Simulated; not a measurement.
# CH7NOSi: molecular dynamics, part 2 of 2

Purpose: to follow the molecule's vibrations and see whether its bonds hold. The start is relaxed first. Runs: 150 steps of 1 fs under a Nosé-Hoover thermostat at 300 K; 150 steps of 0.25 fs under a Nosé-Hoover thermostat at 1000 K. SMILES of the start: CO[SiH2]N.

RKS B3LYP-D4/6-31G*. Earlier steps stand in the parts before.

### Step 8. Run 2

150 steps of 0.25 fs under a Nosé-Hoover thermostat at 1000 K, starting from the last frame of an earlier run, with new velocities.

The input, input.yaml:

```yaml
crystal:
  periodic: [false, false, false]
  atoms:
    - { symbol: Si, position_ang: [0.015356, 0.158592, -0.056193] }
    - { symbol: "N", position_ang: [-0.005729, -0.226145, 1.650984] }
    - { symbol: H, position_ang: [-0.523389, -1.003663, 2.144859] }
    - { symbol: H, position_ang: [-0.010807, 0.585361, 2.23693] }
    - { symbol: O, position_ang: [1.472344, -0.027522, -0.736012] }
    - { symbol: C, position_ang: [2.298568, -1.157993, -0.681965] }
    - { symbol: H, position_ang: [2.530433, -1.379527, 0.364791] }
    - { symbol: H, position_ang: [1.84545, -2.016723, -1.238479] }
    - { symbol: H, position_ang: [3.220443, -0.894561, -1.19644] }
    - { symbol: H, position_ang: [-0.165232, 1.627256, -0.080214] }
    - { symbol: H, position_ang: [-0.969076, -0.756392, -0.678493] }
basis:
  gaussian: { orbitals: "6-31G*" }
hamiltonian:
  xc: b3lyp
  dispersion: d4
md:
  timestep: 0.25
  n_steps: 150
  ensemble: nvt_nose_hoover
  temperature: 1000.0
  initial_velocities: maxwell_boltzmann
  seed: 768346
  nose_hoover: { tau: 20.0, chain_length: 5 }
```

Run with:

```bash
$ dft run input.yaml --threads 1 --pin off --max-ram 2048MiB --backend cpu --events-out ev --progress --plain --runs-dir out
```

What it wrote, shortened:

```text
Warning: RAYON_NUM_THREADS=1 ignored (pool sized by the plan → 1); use --threads N
[...]
Functional definition: B3LYP
[...]
878 factors; integrals over basis functions are off by at most 6.1e-4 eV
[...]
mean field -12566.95560476 eV, -461.8271002863 hartree, gradient 5.7e-5 eV, S^2 0.000000; 0 other end points of the search recorded, 0 dependent functions left out
[...]
reference -12566.95582584 eV, -461.8271084109 hartree; 21, 21 occupied and 57, 57 virtual orbitals, 878 factors
md step     0: t =     0.00 fs  T =  1000.0 K  F+E_penalty+E_count = -12567.25511325 eV  E_kin = 1.163340 eV  conserved = -12566.09177326 eV  (24 SCF iters)
[...]
md step    18: t =     4.50 fs  T =   819.7 K  F+E_penalty+E_count = -12567.03677243 eV  E_kin = 0.953590 eV  conserved = -12566.09126196 eV  (25 SCF iters)
[...]
md step    36: t =     9.00 fs  T =   659.7 K  F+E_penalty+E_count = -12566.82058822 eV  E_kin = 0.767436 eV  conserved = -12566.09008462 eV  (27 SCF iters)
[...]
md step    54: t =    13.50 fs  T =   482.4 K  F+E_penalty+E_count = -12566.54821881 eV  E_kin = 0.561235 eV  conserved = -12566.08886555 eV  (24 SCF iters)
[...]
md step    72: t =    18.00 fs  T =   468.1 K  F+E_penalty+E_count = -12566.43830427 eV  E_kin = 0.544510 eV  conserved = -12566.08927700 eV  (24 SCF iters)
md step    73: t =    18.25 fs  T =   456.0 K  F+E_penalty+E_count = -12566.41990305 eV  E_kin = 0.530495 eV  conserved = -12566.08929337 eV  (24 SCF iters)
md step    74: t =    18.50 fs  T =   454.9 K  F+E_penalty+E_count = -12566.41421097 eV  E_kin = 0.529200 eV  conserved = -12566.08934645 eV  (24 SCF iters)
```

### Step 9. The output, continued: dynamics from the last frame of an earlier run

The log, continued, shortened:

```text
md step    75: t =    18.75 fs  T =   464.1 K  F+E_penalty+E_count = -12566.42039706 eV  E_kin = 0.539914 eV  conserved = -12566.08941988 eV  (23 SCF iters)
[...]
md step    94: t =    23.50 fs  T =   830.0 K  F+E_penalty+E_count = -12566.67730690 eV  E_kin = 0.965603 eV  conserved = -12566.08969353 eV  (27 SCF iters)
[...]
md step   113: t =    28.25 fs  T =   886.2 K  F+E_penalty+E_count = -12566.55036854 eV  E_kin = 1.030995 eV  conserved = -12566.08958479 eV  (27 SCF iters)
[...]
md step   132: t =    33.00 fs  T =  1074.6 K  F+E_penalty+E_count = -12566.63507830 eV  E_kin = 1.250081 eV  conserved = -12566.09076455 eV  (26 SCF iters)
[...]
md step   149: t =    37.25 fs  T =  1094.4 K  F+E_penalty+E_count = -12566.57825320 eV  E_kin = 1.273179 eV  conserved = -12566.09106613 eV  (25 SCF iters)
[...]
Atom 1 at     0.062467    -0.292353     1.618269 Å, force     0.111522    -1.027389     0.344043 eV/Å
Atom 2 at     0.172098    -1.243175     2.044360 Å, force    -0.737197     0.699881    -1.354171 eV/Å
Atom 3 at     0.704083     0.200172     2.199597 Å, force     0.453933     1.311132     0.448610 eV/Å
Atom 4 at     1.494744     0.119480    -0.833129 Å, force     1.269379    -0.259823     0.155317 eV/Å
Atom 5 at     2.097790    -1.173529    -0.469116 Å, force    -0.180476     2.176297    -1.740603 eV/Å
Atom 6 at     1.773497    -1.377088     0.501687 Å, force     0.586096    -0.545161     2.080466 eV/Å
Atom 7 at     1.559341    -1.869258    -1.058953 Å, force     0.260253    -1.388053    -1.170488 eV/Å
Atom 8 at     3.165899    -1.053694    -0.646163 Å, force    -0.010458    -0.577555     0.137134 eV/Å
Atom 9 at    -0.433824     1.572141    -0.245336 Å, force    -0.125842    -0.627546     0.010616 eV/Å
Atom 10 at    -0.708764    -1.086146    -0.653788 Å, force    -0.034174     1.096769     0.126387 eV/Å
Dipole moment:     0.238849    -0.301381     0.287707 e Å
```

It took 8.3 min on 1 thread of Arm Neoverse V1, shared host; peak memory 0.15 GiB.

### Step 10. The trajectory

One step in 11; energies are changes from step 0:

```
time (fs)  T (K)  potential energy change (meV/atom)  conserved energy change (meV/atom)
      0.0   1000                                 0.0                                0.00
      2.8    625                                40.0                                0.21
      5.5    758                                26.9                                0.09
      8.2    548                                50.7                                0.20
     11.0    897                                16.9                                0.02
     13.8    511                                61.5                                0.23
     16.5    719                                44.9                                0.11
     19.2    510                                72.0                                0.20
     22.0    963                                32.5                                0.06
     24.8    810                                58.9                                0.23
     27.5    976                                52.0                                0.17
     30.2    754                                83.4                                0.24
     33.0   1075                                56.4                                0.09
     35.8    682                               103.2                                0.36
     37.5   1143                                56.8                                0.05
```

time (fs), T (K) and a bar:
```
      0.0       1000 ########################
      1.8        699 ##########
      3.2        683 ##########
      5.0        808 ###############
      6.5        610 ######
      8.2        548 ####
      9.8        799 ###############
     11.5        837 ################
     13.0        494 #
     14.8        735 ############
     16.2        765 #############
     18.0        468 
     19.5        544 ###
     21.2        876 ##################
     22.8        938 #####################
     24.5        782 ##############
     26.0       1015 ########################
     27.8        947 #####################
     29.2        785 ##############
     31.0        799 ###############
     32.5       1023 #########################
     34.2        925 ####################
     35.8        682 ##########
     37.5       1143 ##############################
```

### Step 11. Frames from the trajectory

Positions (Å) and forces (eV/Å):

```xyz
11
time_fs=4.8 T=819 dE=0.2203
Si    0.031    0.159   -0.045   -2.247   -1.285    0.504
N     0.026   -0.249    1.660    1.107    2.428   -1.361
H    -0.558   -1.001    1.906   -1.005   -0.723    0.939
H    -0.085    0.658    2.149   -0.202   -1.358    0.395
O     1.447    0.009   -0.765    3.045   -0.665   -0.902
C     2.278   -1.156   -0.651    0.483   -0.368   -0.191
H     2.454   -1.449    0.387   -0.346    0.084    0.175
H     1.833   -1.985   -1.193   -0.470   -0.371    0.009
H     3.303   -1.113   -1.094   -0.713    1.077    0.020
H    -0.262    1.579   -0.208   -0.297    0.406   -0.062
H    -0.995   -0.809   -0.741    0.645    0.775    0.475
11
time_fs=9.5 T=754 dE=0.3303
Si    0.031    0.151   -0.030   -0.821    1.272   -0.865
N     0.066   -0.255    1.651   -1.305   -0.975   -0.128
H    -0.667   -1.000    1.788    1.025    0.919    0.246
H    -0.212    0.559    2.182    0.066    0.060    0.567
O     1.460    0.038   -0.805    2.217   -0.936    0.076
C     2.252   -1.162   -0.624    1.218   -0.935    0.914
H     2.335   -1.514    0.497   -0.096    1.047   -1.849
H     1.749   -2.006   -1.130    0.192    0.211   -0.122
H     3.358   -1.107   -1.051   -2.370    0.461    0.756
H    -0.412    1.585   -0.344    0.250   -0.641    0.435
H    -0.915   -0.728   -0.725   -0.375   -0.483   -0.031
11
time_fs=14.0 T=558 dE=0.6254
Si    0.026    0.151   -0.021    0.821    1.379   -2.158
N     0.091   -0.267    1.641   -0.953    1.566    1.734
H    -0.660   -0.912    1.738   -0.550   -1.623    0.147
H    -0.298    0.458    2.304    1.318   -0.336   -0.879
O     1.499    0.055   -0.843   -0.526   -0.319    1.170
C     2.232   -1.180   -0.588   -4.739    0.382   -2.308
H     2.198   -1.424    0.394    0.353   -0.613    3.517
H     1.694   -2.010   -1.102    0.666    0.256   -0.184
H     3.150   -0.992   -0.937    3.861    0.181   -1.384
H    -0.519    1.495   -0.400    0.278    0.040    0.440
H    -0.896   -0.731   -0.707   -0.530   -0.912   -0.093
11
time_fs=18.8 T=464 dE=0.8347
Si    0.024    0.160   -0.028    0.326   -1.159   -2.187
N     0.100   -0.271    1.647   -1.639   -1.969   -0.367
H    -0.645   -1.022    1.708    1.311    0.636    0.138
H    -0.185    0.356    2.365    0.236    1.097    0.577
O     1.536    0.069   -0.870   -2.229   -0.222    1.469
C     2.165   -1.188   -0.567    3.478    2.150    1.528
H     2.124   -1.372    0.628    0.385    0.038   -2.789
H     1.735   -2.002   -1.128   -0.122   -0.520   -0.237
H     3.307   -0.908   -0.942   -2.603   -1.607    1.201
H    -0.589    1.417   -0.377   -0.029    0.983    0.035
H    -0.954   -0.888   -0.689    0.885    0.574    0.633
11
time_fs=23.5 T=830 dE=0.5778
Si    0.025    0.163   -0.051    0.201   -0.090   -0.351
N     0.091   -0.292    1.655    0.727    2.484   -0.314
H    -0.449   -1.115    1.724   -0.752   -0.966    0.917
H     0.011    0.391    2.452    0.035   -1.271   -1.240
O     1.546    0.081   -0.880   -2.085    0.158    1.189
C     2.137   -1.167   -0.531   -2.397   -0.783   -2.892
H     2.115   -1.331    0.479   -0.591   -0.878    2.795
H     1.773   -2.047   -1.169   -0.155    0.985    1.018
H     3.109   -1.105   -0.759    4.117    0.433   -1.110
H    -0.647    1.496   -0.331    0.584   -0.436    0.090
H    -0.857   -0.964   -0.554    0.318    0.363   -0.102
11
time_fs=28.0 T=917 dE=0.6605
Si    0.029    0.165   -0.078    0.735    0.472    2.029
N     0.082   -0.296    1.652   -0.751   -1.282   -1.997
H    -0.285   -1.255    1.889    0.628    1.684   -0.194
H     0.246    0.294    2.423    0.205    0.599    1.025
O     1.532    0.096   -0.875   -0.489   -0.165    0.752
C     2.104   -1.150   -0.524    4.001   -0.496    2.423
H     2.013   -1.414    0.603   -0.189    0.559   -1.673
H     1.758   -1.970   -1.075   -1.225   -1.235   -1.117
H     3.294   -1.279   -0.669   -2.331    1.238   -0.045
H    -0.604    1.521   -0.271    0.406   -0.479   -0.133
H    -0.704   -0.993   -0.439   -0.991   -0.895   -1.071
11
time_fs=32.8 T=1054 dE=0.6370
Si    0.037    0.167   -0.095   -0.252   -2.969    2.040
N     0.068   -0.306    1.628    1.052    2.588    1.532
H    -0.025   -1.200    2.055   -0.446   -1.193   -0.682
H     0.497    0.230    2.450   -0.721   -0.196   -2.011
O     1.508    0.110   -0.858    0.984   -0.425    0.492
C     2.112   -1.148   -0.495   -1.084   -2.262    0.199
H     1.859   -1.434    0.582    0.642    0.610   -1.138
H     1.570   -1.991   -1.087    1.169    1.163    0.526
H     3.218   -1.238   -0.617   -0.794    0.652   -0.304
H    -0.484    1.484   -0.232   -0.491    0.931   -0.301
H    -0.689   -1.132   -0.501   -0.059    1.101   -0.353
11
time_fs=37.5 T=1143 dE=0.6249
Si    0.043    0.151   -0.097   -1.593   -0.859    0.963
N     0.062   -0.292    1.618    0.112   -1.027    0.344
H     0.172   -1.243    2.044   -0.737    0.700   -1.354
H     0.704    0.200    2.200    0.454    1.311    0.449
O     1.495    0.119   -0.833    1.269   -0.260    0.155
C     2.098   -1.173   -0.469   -0.180    2.176   -1.741
H     1.774   -1.377    0.502    0.586   -0.545    2.080
H     1.559   -1.869   -1.059    0.260   -1.388   -1.171
H     3.166   -1.054   -0.646   -0.011   -0.578    0.137
H    -0.434    1.572   -0.245   -0.126   -0.627    0.011
H    -0.709   -1.086   -0.654   -0.034    1.097    0.126
```

On run 2: Against a set 1000 K the second half averages 859 K with a spread of 148 K; 64 meV/atom has gone into potential energy, and a thermostat that acts over some 20 fs has not made it up in 38 fs. The conserved energy strays from its start by at most 0.37 meV/atom, 0.4 % of the mean kinetic energy, so a step of 0.25 fs is short enough over this time. No bond forms or breaks.

### Step 12. Summary of results

What follows sums up all 2 parts.

```
                                     quantity                                    value
                      relaxation of the start                 16 moves, 0.488 eV lower
                                run 1: length                        150 steps of 1 fs
      run 1: temperature, first and last step                            300 and 227 K
              run 1: temperature, second half             mean 198 K, from 96 to 290 K
         run 1: potential energy, second half  +21 meV/atom from this run's first step
run 1: largest change of the conserved energy                            0.86 meV/atom
                run 1: bonds formed or broken                                        0
                                run 2: length                     150 steps of 0.25 fs
      run 2: temperature, first and last step                          1000 and 1143 K
              run 2: temperature, second half           mean 859 K, from 464 to 1143 K
         run 2: potential energy, second half  +64 meV/atom from this run's first step
run 2: largest change of the conserved energy                            0.37 meV/atom
                run 2: bonds formed or broken                                        0
```

Mean temperatures of the second halves: 198 K, 859 K. No bond formed or broke in any run. A run of 38 fs with 11 atoms shows the motion but fixes no equilibrium value. The nuclei move classically, without zero-point motion, which matters most for hydrogen.
